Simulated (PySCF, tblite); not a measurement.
**C₃H₁₁GeOSi radical: geometry, infrared bands and EPR parameters**

Wanted: the infrared bands and EPR parameters of C₃H₁₁GeOSi radical (`C[CH][GeH2][O][SiH2]C`), by calculation.

Programs: tblite 0.8.0 and PySCF 2.14.0, with density-fitted response routines of our own. Each step states its level of theory. These are calculated values for one molecule in the gas phase, unless marked as measured. Atoms are numbered from 0 throughout.

## (1) The molecule as given

17 atoms, charge 0, multiplicity 2; geometry from: force field or distance geometry start.

Bonds of the start (Å): C0–C1 1.52, C1–Ge2 1.93, Ge2–O3 1.81, O3–Si4 1.73, Si4–C5 1.87, C0–H6 1.12, C0–H7 1.11, C0–H8 1.11, C1–H9 1.12, Ge2–H10 1.55, Ge2–H11 1.54, Si4–H12 1.47, Si4–H13 1.46, C5–H14 1.10, C5–H15 1.11, C5–H16 1.11.

## (2) Geometry optimisation with GFN2-xTB

Job settings and geometry (Å):

```
{"job": {"kind": "relax", "xc": "GFN2-xTB", "basis": "xTB"}, "charge": 0, "multiplicity": 2}
C      2.588200    -0.860200    -0.365800
C      2.020100    -0.215600     0.888300
Ge     0.963000     1.348100     0.465400
O     -0.286900     0.948200    -0.775400
Si    -1.534100     0.110900     0.087300
C     -2.906200    -0.316300    -1.116800
H      1.750500    -1.190500    -1.026000
H      3.220000    -0.123200    -0.906700
H      3.205700    -1.738500    -0.090100
H      1.398700    -0.955000     1.456100
H      0.301600     1.923600     1.747500
H      1.888900     2.431800    -0.125100
H     -1.016500    -1.132200     0.671600
H     -2.079500     0.969200     1.138700
H     -2.502600    -0.957200    -1.916100
H     -3.711300    -0.849900    -0.561600
H     -3.306600     0.618800    -1.556200
```

Run with:

```sh
$ OMP_NUM_THREADS=1 python probes_run.py task.json out
```

This one command runs all jobs of the session in turn.

**Question.** This job is followed by: GFN2-xTB harmonic vibrations, gas phase; UKS B3LYP, def2-TZVP-core on Ge, pcH-1 on C H O Si, non-relativistic, mean-field spin-orbit, GIAO. Predict these results of the whole session: strongest single infrared mode (GFN2-xTB); zero-point energy (GFN2-xTB); g(iso) (B3LYP); ⟨S²⟩; largest a(iso) (averaged by class); potential on the surface of density 0.002 e/bohr³, 1st and 99th percentile.

The runs gave:

| quantity | value |
| --- | --- |
| strongest single infrared mode (GFN2-xTB) | 1970 cm⁻¹, 516 km/mol |
| zero-point energy (GFN2-xTB) | 76.0 kcal/mol |
| g(iso) (B3LYP) | 2.00161 |
| ⟨S²⟩ | 0.754 (exact 0.75) |
| largest a(iso) (averaged by class) | 13C on C1, 87.3 MHz |
| potential on the surface of density 0.002 e/bohr³, 1st and 99th percentile | -1.01 V and 1.05 V |

Relaxing lowered the energy by 0.843 eV in 136 steps; the close pair that moved most is Ge2–Si4, from 2.812 to 3.219 Å. The frame itself reshapes: Ge2···Si4 goes from 2.81 to 3.22 Å. The lowest mode is slightly imaginary (10i cm⁻¹), a soft motion within the noise of the Hessian, so the minimum is not strictly shown. The strongest single mode, at 1970 cm⁻¹, moves mainly H11 and H10. GFN2-xTB is a fitted tight-binding method: band positions and strengths are rough. Its intensities can rank the bands wrongly. Most of the unpaired spin sits on C1 (0.99 e). The isotropic g lies 0.7 ppt below the free-electron value. The hyperfine terms hold no scalar relativity, which the heavier nuclei need. These values are for one conformer; the search (at its own cheap level) found 2 more, at 0.11, 0.28 kcal/mol, and measured spectra average over such forms.

Wall time of the runs with 17 atoms in the input: PySCF, 4.3 min. They ran on one thread of Arm Neoverse V1. The hosts were shared with other jobs.
